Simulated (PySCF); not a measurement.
# TPSS0-D3(BJ)/def2-TZVPD (IEF-PCM cyclohexane, max memory mb 1860) run of CH5Ga (SMILES [CH3][GaH2])

Aim: energy and forces of CH5Ga. Input form: an ASE script.

The results are computed with PySCF 2.14.0.

## (1) Starting point

CH5Ga: 7 atoms, total charge 0, spin state singlet. SMILES: `[CH3][GaH2]`. The coordinates come from a PBE0-D4/def2-TZVP relaxation.

Bond lengths: C1–Ga2 1.966 Å, C1–H3 1.096 Å, C1–H4 1.090 Å, C1–H5 1.092 Å, Ga2–H6 1.575 Å, Ga2–H7 1.574 Å. Angles: C1–Ga2–H6 120.1°, C1–Ga2–H7 121.1°, Ga2–C1–H3 108.8°, Ga2–C1–H4 112.4°, Ga2–C1–H5 111.3°, H6–Ga2–H7 118.8°, H3–C1–H4 107.8°, H3–C1–H5 107.0°, H4–C1–H5 109.3°.

## (2) Energy and gradient at TPSS0-D3(BJ)/def2-TZVPD (IEF-PCM cyclohexane, max memory mb 1860)

File run.py:

```python
import pyscf.grad
from pyscf import gto, dft, solvent
from pyscf.pbc.tools.pyscf_ase import PySCF, ase_atoms_to_pyscf
from ase import Atoms

atoms = Atoms(['C', 'Ga', 'H', 'H', 'H', 'H', 'H'], positions=[
    [-0.632400, -0.456000, -0.459400],
    [0.757000, 0.507000, 0.544700],
    [-1.177800, 0.260300, -1.083600],
    [-0.216500, -1.221000, -1.115900],
    [-1.362100, -0.913700, 0.211700],
    [0.374300, 1.328300, 1.832400],
    [2.257500, 0.495000, 0.070100],
])

mol = gto.M(
    atom=ase_atoms_to_pyscf(atoms),
    basis='def2-tzvpd',
    verbose=3,
    max_memory=1860,
)

mf = dft.RKS(mol, xc='tpss0')
mf = mf.PCM()
mf.with_solvent.method = 'IEF-PCM'
mf.with_solvent.eps = 2.0165  # cyclohexane
mf.disp = 'd3bj'
atoms.calc = PySCF(method=mf)

e_ev = atoms.get_potential_energy()
print('energy %.6f eV' % e_ev)
forces = atoms.get_forces()
print('forces (eV/A)')
print(forces.round(5))
print('dipole (e A)', atoms.get_dipole_moment().round(5))
```

Run with:

```
$ OMP_NUM_THREADS=1 python run.py
```

What it wrote:

```text
WARN: PCM is an experimental feature. It is still in testing.
Features and APIs may be changed in the future.

converged SCF energy = -1965.93397909423
energy -53495.788395 eV

WARN: PCM is an experimental feature. It is still in testing.
Features and APIs may be changed in the future.

converged SCF energy = -1965.93397909422
--------------- PCMRKS_Scanner (+PCM) gradients ---------------
         x                y                z
0 C     0.0016325136     0.0003068135     0.0010915857
1 Ga    -0.0000802498    -0.0001128918    -0.0001408130
2 H    -0.0011301747     0.0009526636    -0.0010206283
3 H     0.0005387509    -0.0010183357    -0.0011648675
4 H    -0.0013652720    -0.0004708003     0.0008578160
5 H    -0.0006436657     0.0005500038     0.0009790378
6 H     0.0010447387    -0.0002212402    -0.0006366151
----------------------------------------------
forces (eV/A)
[[-0.08395 -0.01578 -0.05613]
 [ 0.00413  0.00581  0.00724]
 [ 0.05812 -0.04899  0.05248]
 [-0.0277   0.05236  0.0599 ]
 [ 0.07021  0.02421 -0.04411]
 [ 0.0331  -0.02828 -0.05034]
 [-0.05372  0.01138  0.03274]]

WARN: PCM is an experimental feature. It is still in testing.
Features and APIs may be changed in the future.

converged SCF energy = -1965.93397909422
Dipole moment(X, Y, Z, Debye): -0.54522, -0.37947, -0.39796
dipole (e A) [-0.11351 -0.079   -0.08285]
```

It took 80 s on 1 thread of Arm Neoverse V2, shared host; peak memory 1.6 GiB.

## (3) What came out

Level: TPSS0-D3(BJ)/def2-TZVPD (IEF-PCM cyclohexane, max memory mb 1860).

| quantity | value |
| --- | --- |
| total energy | -1965.93398 Eh |
| dipole moment | 0.77 D |
| HOMO energy | -8.03 eV |
| LUMO energy | -1.07 eV |
| HOMO–LUMO gap | 6.97 eV |
| dispersion energy | -11.10 kJ/mol |
| solvent term in the energy | -4.7 kJ/mol |
| largest force on an atom | 0.102 eV/Å |
